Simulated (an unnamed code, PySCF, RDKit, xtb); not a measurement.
# Solving LiGeNH3F, step by step, part 2 of 2

Given the formula LiGeNH3F and nothing else, which arrangement of the atoms is the most stable in the gas at 298.15 K, and what are its properties?

xtb, the unnamed code and PySCF; isolated molecules. The steps go on from the part before.

## Step 11: c526ar at CCSD(T)/def2-TZVP

Input file input.yaml:

```yaml
crystal:
  periodic: [false, false, false]
  atoms:
    - {symbol: F, position_ang: [1.419852, -2.204071, -2.677709]}
    - {symbol: Ge, position_ang: [0.561237, -0.898511, -1.242075]}
    - {symbol: Li, position_ang: [-0.156192, -2.741633, -2.730457]}
    - {symbol: "N", position_ang: [0.967836, 0.792492, -1.836657]}
    - {symbol: H, position_ang: [1.773848, -1.043194, -0.252194]}
    - {symbol: H, position_ang: [1.902446, 1.171457, -1.786966]}
    - {symbol: H, position_ang: [0.417399, 1.233620, -2.557940]}
basis:
  gaussian:
    orbitals: def2-TZVP
total_charge: 0
correlation:
  method: ccsd_t
  frozen_orbitals: {"N": 1, H: 0, F: 1, Ge: 9, Li: 0}
```

Launch:

```sh
$ dft run input.yaml --threads 2 --pin off --max-ram 4350MiB --events-out events.jsonl --progress --plain --runs-dir runs
```

The program printed (excerpt; [...] marks lines left out):

```text
Warning: RAYON_NUM_THREADS=2 ignored (pool sized by the plan → 2); use --threads N
Functional definition: HF
  name "HF"
[...]
1030 factors; integrals over basis functions are off by at most 1.2e-3 eV
[...]
mean field -60915.21337395 eV, -2238.5928016780 hartree, gradient 1.9e-6 eV, S^2 0.000000; 0 other end points of the search recorded, 0 dependent functions left out
11 core orbitals not correlated: weight in the atoms' cores, before any rotation towards them, 1.000 or more for the frozen orbitals, at most 0.000 for the correlated occupied ones
reference -60915.21337395 eV, -2238.5928016780 hartree; 16, 16 occupied and 115, 115 virtual orbitals, 1030 factors
second order -20.57449794 eV of doubles, -0.00000000 eV of singles
cycle   1  -20.37676714 eV  change    2.0e-1 eV  update   1.1e-1
[...]
cycle  10  -21.01351333 eV  change   -3.1e-5 eV  update   1.9e-5
perturbative correction -0.69905811 eV, -0.0256899118 hartree
Total energy: -60936.92594539 eV, -2239.3907239613 hartree
```

It took 30 s on 2 threads of Arm Neoverse V2, shared host; peak memory 0.95 GiB.

## Step 12: Putting it together

Energies in kcal/mol from c526a; G adds the thermal terms to the CCSD(T)/def2-TZVP energy. The columns left of the relaxed level are at the tight-binding geometries, except for labels with r, relaxed at the screening level.

```csv
label,SMILES,spin,r2SCAN-D4/def2-SVP,B3LYP-D3(BJ)/6-311G**,HF/def2-TZVP,MP2/def2-TZVP,CCSD(T)/def2-TZVP,G,share at equilibrium,T1
c526a,[Li]1[NH2][GeH][F]1 ‡,singlet,0.0,0.0,0.0,0.0,0.0,0.0,100.0 %,0.012
c526ar,[Li][F][GeH][NH2] ‡,singlet,11.6,19.3,16.8,16.3,17.0,16.0,< 0.1 %,0.013
c977ar,[Li][NH][GeH2][F],singlet,23.8,36.2,23.9,21.4,23.7,20.6,< 0.1 %,0.012
```

‡ marks the bonded skeleton alone, with all bonds drawn single: no Lewis structure was assigned that passes a check against the bond lengths.

Lowest found: c526a, `[Li]1[NH2][GeH][F]1` ‡, a singlet of point group C1. Angles: F1–Li3–N4 96.3°, Ge2–N4–Li3 85.9°, Ge2–N4–H6 111.8°, Ge2–N4–H7 110.9°, Li3–N4–H6 118.6°, Li3–N4–H7 121.3°, N4–Ge2–H5 89.9°, H6–N4–H7 106.5°.

```xyz
7

F     0.6053   -2.4186   -1.9793
Ge    0.6203   -0.9406   -0.6202
Li    0.9152   -1.3476   -3.2781
N     0.8268    0.2803   -2.2356
H     2.2229   -1.0382   -0.4911
H     1.6582    0.8602   -2.1668
H     0.0378    0.9146   -2.3130
```

‡ marks the bonded skeleton alone, with all bonds drawn single: no Lewis structure was assigned that passes a check against the bond lengths.

## Step 13: Density, orbitals and dipole (PBE0/def2-TZVPD)

Input file input.yaml:

```yaml
crystal:
  periodic: [false, false, false]
  atoms:
    - {symbol: F, position_ang: [0.605264, -2.418609, -1.979273]}
    - {symbol: Ge, position_ang: [0.620266, -0.940578, -0.620163]}
    - {symbol: Li, position_ang: [0.915211, -1.347565, -3.278082]}
    - {symbol: "N", position_ang: [0.826840, 0.280270, -2.235594]}
    - {symbol: H, position_ang: [2.222891, -1.038197, -0.491118]}
    - {symbol: H, position_ang: [1.658161, 0.860233, -2.166813]}
    - {symbol: H, position_ang: [0.037792, 0.914607, -2.312955]}
basis:
  gaussian:
    orbitals: def2-TZVPD
output: {forces: true, orbitals: {seedname: orbitals}}
hamiltonian:
  xc: {name: PBE0}
```

Launch:

```sh
$ dft run input.yaml --threads 2 --pin off --max-ram 4350MiB --events-out events.jsonl --progress --plain --runs-dir runs
```

The program printed (excerpt; [...] marks lines left out):

```text
Warning: RAYON_NUM_THREADS=2 ignored (pool sized by the plan → 2); use --threads N
Functional definition: PBE0
  name "PBE0"
[...]
1120 factors; their error is unknown
[...]
mean field -60971.42584282 eV, -2240.6585718068 hartree, gradient 5.6e-5 eV, S^2 0.000000; 0 other end points of the search recorded, 0 dependent functions left out
[...]
reference -60971.42589243 eV, -2240.6585736299 hartree; 27, 27 occupied and 148, 148 virtual orbitals, 1120 factors
Total energy: -60971.42589243 eV, -2240.6585736299 hartree
Atom 0 at     0.605264    -2.418609    -1.979273 Å, force     0.011111     0.201070     0.276943 eV/Å
Atom 1 at     0.620266    -0.940578    -0.620163 Å, force     0.060184    -0.015085    -0.558349 eV/Å
Atom 2 at     0.915211    -1.347565    -3.278082 Å, force     0.008309     0.058050     0.036058 eV/Å
Atom 3 at     0.826840     0.280270    -2.235594 Å, force    -0.034517    -0.110537     0.218861 eV/Å
Atom 4 at     2.222891    -1.038197    -0.491118 Å, force    -0.043312    -0.013863    -0.026454 eV/Å
Atom 5 at     1.658161     0.860233    -2.166813 Å, force    -0.088776    -0.058578     0.015154 eV/Å
Atom 6 at     0.037792     0.914607    -2.312955 Å, force     0.087002    -0.061057     0.037787 eV/Å
Dipole moment:     0.130279     0.370618    -0.958622 e Å
```

Run time: 4.2 s. Hardware: 2 threads of Arm Neoverse V2, shared host.

## Step 14: Frequencies after a tight-binding relaxation (GFN2-xTB)

Input file start.xyz:

```xyz
7
c526a
F      0.605264    -2.418609    -1.979273
Ge     0.620266    -0.940578    -0.620163
Li     0.915211    -1.347565    -3.278082
N      0.826840     0.280270    -2.235594
H      2.222891    -1.038197    -0.491118
H      1.658161     0.860233    -2.166813
H      0.037792     0.914607    -2.312955
```

Launch:

```sh
$ xtb start.xyz --gfn 2 --ohess tight
```

The program printed (excerpt; [...] marks lines left out):

```text
* xtb version 6.7.1
[...]
          :  # basis functions                  25          :
[...]
          :  # electrons                        20          :
[...]
          :  Hamiltonian                  GFN2-xTB          :
[...]
          :  net charge                          0          :
          :  unpaired electrons                  0          :
[...]
   *** convergence criteria satisfied after 12 iterations ***
[...]
   *** GEOMETRY OPTIMIZATION CONVERGED AFTER 14 ITERATIONS ***
[...]
   *** convergence criteria satisfied after 3 iterations ***
[...]
         ::                     SUMMARY                     ::
         :::::::::::::::::::::::::::::::::::::::::::::::::::::
         :: total energy             -11.498077783680 Eh    ::
         :: gradient norm              0.000087645910 Eh/a0 ::
         :: HOMO-LUMO gap              3.908360672005 eV    ::
         ::.................................................::
         :: SCC energy               -11.549502017237 Eh    ::
         :: -> isotropic ES            0.060254455264 Eh    ::
         :: -> anisotropic ES          0.003112907845 Eh    ::
         :: -> anisotropic XC          0.003862811919 Eh    ::
         :: -> dispersion             -0.003787626185 Eh    ::
         :: repulsion energy           0.051424233557 Eh    ::
         :: add. restraining           0.000000000000 Eh    ::
         :: total charge               0.000000000000 e     ::
         :::::::::::::::::::::::::::::::::::::::::::::::::::::
[...]
        10        2.0000           -0.3470246              -9.4430 (HOMO)
        11                         -0.2033949              -5.5347 (LUMO)
[...]
     #   Z          covCN         q      C6AA      α(0)
     1   9          1.090    -0.503    14.876     4.557
     2  32          2.831     0.306   213.100    28.430
     3   3          2.056     0.657    31.286    16.917
     4   7          3.230    -0.492    33.049     8.538
     5   1          0.778    -0.246    15.417     6.180
     6   1          0.861     0.145     1.439     1.879
     7   1          0.860     0.133     1.522     1.932
[...]
          | TOTAL ENERGY              -11.498077783680 Eh   |
          | TOTAL ENTHALPY            -11.458182751864 Eh   |
          | TOTAL FREE ENERGY         -11.495492918908 Eh   |
          | GRADIENT NORM               0.000087635661 Eh/α |
[...]
```

## Step 15: Electronic excitations (TD-PBE0/def2-SVPD)

An in-house driver calls PySCF's response routines at TD-PBE0/def2-SVPD; it has no typed input.

The program printed:

```text
coarse grid: 30336 points
cycle   1  E = -2240.1082265606  dE = -6.967e-01  |g| = 7.736e-01  |ddm| = 2.633e+00
cycle   2  E = -2239.8652666188  dE =  2.430e-01  |g| = 1.391e+00  |ddm| = 1.663e+00
cycle   3  E = -2240.2173772058  dE = -3.521e-01  |g| = 1.122e-01  |ddm| = 9.184e-01
cycle   4  E = -2240.2188826671  dE = -1.505e-03  |g| = 5.203e-02  |ddm| = 1.094e-01
cycle   5  E = -2240.2193296867  dE = -4.470e-04  |g| = 1.720e-02  |ddm| = 5.388e-02
cycle   6  E = -2240.2193989988  dE = -6.931e-05  |g| = 2.486e-03  |ddm| = 1.658e-02
cycle   7  E = -2240.2194000507  dE = -1.052e-06  |g| = 5.212e-04  |ddm| = 3.678e-03
final grid: 62600 points
cycle   8  E = -2240.2192850883  dE = -1.014e-07  |g| = 5.849e-04  |ddm| = 2.943e-03
cycle   9  E = -2240.2192850504  dE =  3.786e-08  |g| = 7.880e-04  |ddm| = 1.300e-03
cycle  10  E = -2240.2192851444  dE = -9.401e-08  |g| = 1.130e-04  |ddm| = 6.333e-04
cycle  11  E = -2240.2192851466  dE = -2.159e-09  |g| = 1.524e-05  |ddm| = 1.014e-04
cycle  12  E = -2240.2192851466  dE = -5.048e-11  |g| = 2.602e-06  |ddm| = 1.636e-05
converged SCF energy = -2240.2192851466

Static polarisability (au): isotropic 55.817, principal 50.433 54.422 62.597

Singlet excitations
state   eV       nm        f      main configurations
  1   4.0251    308.0   0.04264   H->L 0.99
  2   4.4203    280.5   0.04780   H->L+1 0.96
  3   5.1562    240.5   0.04918   H->L+2 0.95
  4   5.3071    233.6   0.01291   H->L+3 0.97
  5   5.7066    217.3   0.12532   H->L+4 0.90
  6   6.0703    204.2   0.04837   H-1->L 0.80, H->L+5 0.14
  7   6.1466    201.7   0.06204   H->L+5 0.69, H-1->L 0.16
  8   6.6069    187.7   0.05047   H-1->L+1 0.85

Triplet excitations (Tamm-Dancoff, eV): 3.4150 3.7257 4.5771
```

The roots found:

```csv
excited state,energy (eV),strength
1,4.025,0.0426
2,4.420,0.0478
3,5.156,0.0492
4,5.307,0.0129
5,5.707,0.1253
6,6.070,0.0484
7,6.147,0.0620
8,6.607,0.0505
```

## Step 16: NMR shieldings (GIAO PBE0/pcSseg-1)

An in-house driver calls PySCF's response routines at GIAO PBE0/pcSseg-1; it has no typed input.

The program printed:

```text
coarse grid: 30336 points
cycle   1  E = -2240.2170034941  dE = -7.443e-01  |g| = 1.093e+00  |ddm| = 2.171e+00
cycle   2  E = -2239.9603641842  dE =  2.566e-01  |g| = 1.609e+00  |ddm| = 1.418e+00
cycle   3  E = -2240.3460354162  dE = -3.857e-01  |g| = 2.370e-01  |ddm| = 1.003e+00
cycle   4  E = -2240.3537193995  dE = -7.684e-03  |g| = 7.006e-02  |ddm| = 1.420e-01
cycle   5  E = -2240.3541987805  dE = -4.794e-04  |g| = 2.244e-02  |ddm| = 5.836e-02
cycle   6  E = -2240.3543101893  dE = -1.114e-04  |g| = 5.981e-03  |ddm| = 1.932e-02
cycle   7  E = -2240.3543158597  dE = -5.670e-06  |g| = 8.682e-04  |ddm| = 5.399e-03
final grid: 62600 points
cycle   8  E = -2240.3542019783  dE = -8.607e-08  |g| = 1.045e-03  |ddm| = 2.041e-03
cycle   9  E = -2240.3542018317  dE =  1.466e-07  |g| = 1.510e-03  |ddm| = 1.919e-03
cycle  10  E = -2240.3542021423  dE = -3.106e-07  |g| = 1.650e-04  |ddm| = 9.232e-04
cycle  11  E = -2240.3542021465  dE = -4.199e-09  |g| = 2.983e-05  |ddm| = 1.403e-04
cycle  12  E = -2240.3542021466  dE = -1.555e-10  |g| = 2.858e-06  |ddm| = 2.402e-05
converged SCF energy = -2240.3542021466

GIAO shielding tensors (ppm)
atom      isotropic    diamagn.    paramagn.     s11        s22        s33       span
  0 F      396.981     470.221     -73.240    307.090    315.979    567.875    260.785
  1 Ge    1102.387    2753.956   -1651.569    509.125   1263.859   1534.177   1025.052
  2 Li      89.940     100.007     -10.067     81.060     92.735     96.025     14.965
  3 N      221.150     312.968     -91.818    164.799    233.749    264.901    100.102
  4 H       24.005      28.356      -4.351     18.568     20.582     32.865     14.297
  5 H       29.583      30.055      -0.472     22.371     26.402     39.976     17.605
  6 H       30.431      30.514      -0.083     25.189     26.944     39.161     13.972
```

Isotropic shieldings (absolute, not shifts):

```csv
atoms,shielding (ppm)
F1,397.0
Ge2,1102.4
Li3,89.9
N4,221.2
H5,24.01
H6,29.58
H7,30.43
```

## Step 17: The cation at the same geometry (PBE0/def2-TZVPD)

Edit input.yaml of step 13 so:

```diff
@@ -13,3 +13,6 @@
     orbitals: def2-TZVPD
-output: {forces: true, orbitals: {seedname: orbitals}}
+magnetization:
+  spin_polarized: true
+  initial_magnetization: 1
+total_charge: 1
 hamiltonian:
```

Launch:

```sh
$ dft run input.yaml --threads 2 --pin off --max-ram 4350MiB --events-out events.jsonl --progress --plain --runs-dir runs
```

The program printed:

```text
Warning: RAYON_NUM_THREADS=2 ignored (pool sized by the plan → 2); use --threads N
[... 2 set-up lines as earlier in the session ...]
  parameter a = 0.25
  parameter kappa = 0.804
  parameter beta = 0.06672455060314922
  exchange = (1 - a)*pbe_x(kappa = kappa, mu = beta*pi^2/3) + a*exact_x
  correlation = pbe_c(beta = beta)
1120 factors; their error is unknown
mean field evaluation 1: about -60940.0181 eV, gradient 8.2e1 eV
mean field evaluation 2: about -60791.5229 eV, gradient 1.8e2 eV
mean field evaluation 4: about -60961.6205 eV, gradient 2.2e1 eV
mean field evaluation 8: about -60963.3036 eV, gradient 1.9e-1 eV
mean field evaluation 16: about -60963.5434 eV, gradient 3.3e-3 eV
mean field -60963.54338360 eV, -2240.3688967734 hartree, gradient 4.9e-5 eV, S^2 0.755628; 0 other end points of the search recorded, 0 dependent functions left out
reference -60963.54342206 eV, -2240.3688981869 hartree; 27, 26 occupied and 148, 149 virtual orbitals, 1120 factors
Total energy: -60963.54342206 eV, -2240.3688981869 hartree
```

It took 5.7 s on 2 threads of Arm Neoverse V2, shared host.

Difference from the parent: 7.88 eV.

## Step 18: The anion at the same geometry (PBE0/def2-TZVPD)

Edit input.yaml of step 17 so:

```diff
@@ -1 +1,3 @@
+basis:
+  gaussian: {orbitals: def2-TZVPD}
 crystal:
@@ -10,10 +12,5 @@
     - {symbol: H, position_ang: [0.037792, 0.914607, -2.312955]}
-basis:
-  gaussian:
-    orbitals: def2-TZVPD
-magnetization:
-  spin_polarized: true
-  initial_magnetization: 1
-total_charge: 1
-hamiltonian:
-  xc: {name: PBE0}
+total_charge: -1
+magnetization: {spin_polarized: true, initial_magnetization: 1}
+hamiltonian: {xc: pbe0}
+scf: {lower_state_search: off}
```

Launch:

```sh
$ dft run input.yaml --threads 2 --pin off --max-ram 4350MiB --events-out events.jsonl --progress --plain --runs-dir runs
```

The program printed (excerpt; [...] marks lines left out):

```text
Warning: RAYON_NUM_THREADS=2 ignored (pool sized by the plan → 2); use --threads N
[... 2 set-up lines as earlier in the session ...]
[...]
1120 factors; their error is unknown
[...]
mean field -60971.46343968 eV, -2240.6599534661 hartree, gradient 8.3e-6 eV, S^2 0.750114; 0 other end points of the search recorded, 0 dependent functions left out
reference -60971.46348922 eV, -2240.6599552867 hartree; 28, 27 occupied and 147, 148 virtual orbitals, 1120 factors
Total energy: -60971.46348922 eV, -2240.6599552867 hartree
Checks for a lower state left out: stability, starts, cluster_reference, orbital_swaps, neighbouring_geometries, increment
```

Wall time 4.2 s (2 threads of Arm Neoverse V2, shared host).

Parent less the species with the added electron: 0.04 eV.

## Step 19: The triplet at the same geometry (PBE0/def2-TZVPD)

Input file input.yaml:

```yaml
crystal:
  periodic: [false, false, false]
  atoms:
    - symbol: F
      position_ang: [0.605264, -2.418609, -1.979273]
    - symbol: Ge
      position_ang: [0.620266, -0.940578, -0.620163]
    - symbol: Li
      position_ang: [0.915211, -1.347565, -3.278082]
    - symbol: N
      position_ang: [0.826840, 0.280270, -2.235594]
    - symbol: H
      position_ang: [2.222891, -1.038197, -0.491118]
    - symbol: H
      position_ang: [1.658161, 0.860233, -2.166813]
    - symbol: H
      position_ang: [0.037792, 0.914607, -2.312955]
basis:
  gaussian:
    orbitals: def2-TZVPD
magnetization:
  spin_polarized: true
  initial_magnetization: 2
hamiltonian:
  xc: {name: PBE0}
```

Launch:

```sh
$ dft run input.yaml --threads 2 --pin off --max-ram 4350MiB --events-out events.jsonl --progress --plain --runs-dir runs
```

The program printed (excerpt; [...] marks lines left out):

```text
Warning: RAYON_NUM_THREADS=2 ignored (pool sized by the plan → 2); use --threads N
[... 7 set-up lines as earlier in the session ...]
1120 factors; their error is unknown
mean field evaluation 1: about -60957.4415 eV, gradient 5.3e1 eV
mean field evaluation 2: about -60917.6659 eV, gradient 1.0e2 eV
mean field evaluation 4: about -60967.3312 eV, gradient 8.4e0 eV
mean field evaluation 8: about -60967.7374 eV, gradient 3.3e-1 eV
mean field evaluation 16: about -60968.0020 eV, gradient 1.7e-2 eV
mean field evaluation 32: about -60968.0021 eV, gradient 3.8e-6 eV
mean field -60968.00205696 eV, -2240.5327499972 hartree, gradient 3.8e-6 eV, S^2 2.003364; 3 other end points of the search recorded, 0 dependent functions left out
reference -60968.00211989 eV, -2240.5327523099 hartree; 28, 26 occupied and 147, 149 virtual orbitals, 1120 factors
Total energy: -60968.00211989 eV, -2240.5327523099 hartree
```

Run time: 11 s. Hardware: 2 threads of Arm Neoverse V2, shared host.

It lies 3.42 eV above the singlet.

## Step 20: Stability of the closed-shell solution (PBE0/def2-SVP)

Input file input.py:

```python
# FGeH3LiN
from pyscf import gto, dft

mol = gto.M(
    atom=[
    ('F', (0.605264, -2.418609, -1.979273)),
    ('Ge', (0.620266, -0.940578, -0.620163)),
    ('Li', (0.915211, -1.347565, -3.278082)),
    ('N', (0.826840, 0.280270, -2.235594)),
    ('H', (2.222891, -1.038197, -0.491118)),
    ('H', (1.658161, 0.860233, -2.166813)),
    ('H', (0.037792, 0.914607, -2.312955)),
],
    max_memory=3100,
    basis='def2-svp',
    spin=0,
    verbose=3,
)

calc0 = dft.RKS(mol)
calc0.xc = 'pbe0'
calc0 = calc0.density_fit(auxbasis='def2-universal-jkfit')
calc0.grids.level = 3
calc0.max_cycle = 100
calc0.kernel()
if not calc0.converged:
    calc0 = calc0.newton().run(calc0.mo_coeff, calc0.mo_occ)

energy = calc0.e_tot
print('E = %.10f Eh' % energy)
mo_i, mo_e, stable_i, stable_e = calc0.stability(internal=True, external=True, return_status=True)
print('stable: internal', stable_i, 'external', stable_e)
```

Launch:

```sh
$ OMP_NUM_THREADS=2 python input.py
```

The program printed:

```text
converged SCF energy = -2240.20152392431
E = -2240.2015239243 Eh
<class 'pyscf.df.df_jk.DFRKS'> wavefunction is stable in the internal stability analysis
<class 'pyscf.df.df_jk.DFRKS'> wavefunction is stable in the real -> complex stability analysis
<class 'pyscf.df.df_jk.DFRKS'> wavefunction is stable in the RHF/RKS -> UHF/UKS stability analysis
stable: internal True external True
```

## Step 21: Outcome

The summary covers parts 1 to 2.

| quantity | value |
| --- | --- |
| lowest structure found | [Li]1[NH2][GeH][F]1 ‡, singlet, C1 |
| next finalist | [Li][F][GeH][NH2] ‡, singlet, 16.0 kcal/mol higher in G |
| share at equilibrium, among the finalists | 100.0 % |
| funnel | 13 starts, 8 minima at GFN2-xTB, 7 screening runs, 2 rescued, 3 relaxed, 3 ranked |
| harmonic wavenumbers, lowest and highest (B3LYP-D3(BJ)/6-311G**) | 118 and 3577 cm⁻¹ |
| rotational constants, same geometry | 0.2346, 0.1875, 0.1096 cm⁻¹ |
| dipole moment (PBE0/def2-TZVPD) | 4.98 D |
| HOMO energy (PBE0/def2-TZVPD) | -5.69 eV |
| LUMO energy (PBE0/def2-TZVPD) | -0.78 eV |
| HOMO–LUMO gap (PBE0/def2-TZVPD) | 4.91 eV |
| lowest excitation (TD-PBE0/def2-SVPD) | 4.03 eV (f = 0.043) |
| strongest of the states computed, same level | 5.71 eV (f = 0.125) |
| lowest triplet excitation, same level, Tamm-Dancoff | 3.42 eV |
| vertical ionisation energy | 7.88 eV |
| vertical electron affinity | 0.04 eV |
| vertical triplet less singlet | +3.42 eV |

**Reading.** The lowest structure found is `[Li]1[NH2][GeH][F]1` ‡. The next finalist is drawn with the same bonds, or is the same ion pair with the metal elsewhere. r2SCAN-D4/def2-SVP, B3LYP-D3(BJ)/6-311G**, HF/def2-TZVP and MP2/def2-TZVP already put its bonding pattern lowest among the structures in one piece. Lowest found is not proven lowest: the search is finite, and each finalist counts with one conformer. Patterns outside the rules of the enumeration were met only by chance. Bonds to the alkali or alkaline-earth atom are largely ionic, and its place along soft bends is ill-defined.

‡ marks the bonded skeleton alone, with all bonds drawn single: no Lewis structure was assigned that passes a check against the bond lengths.
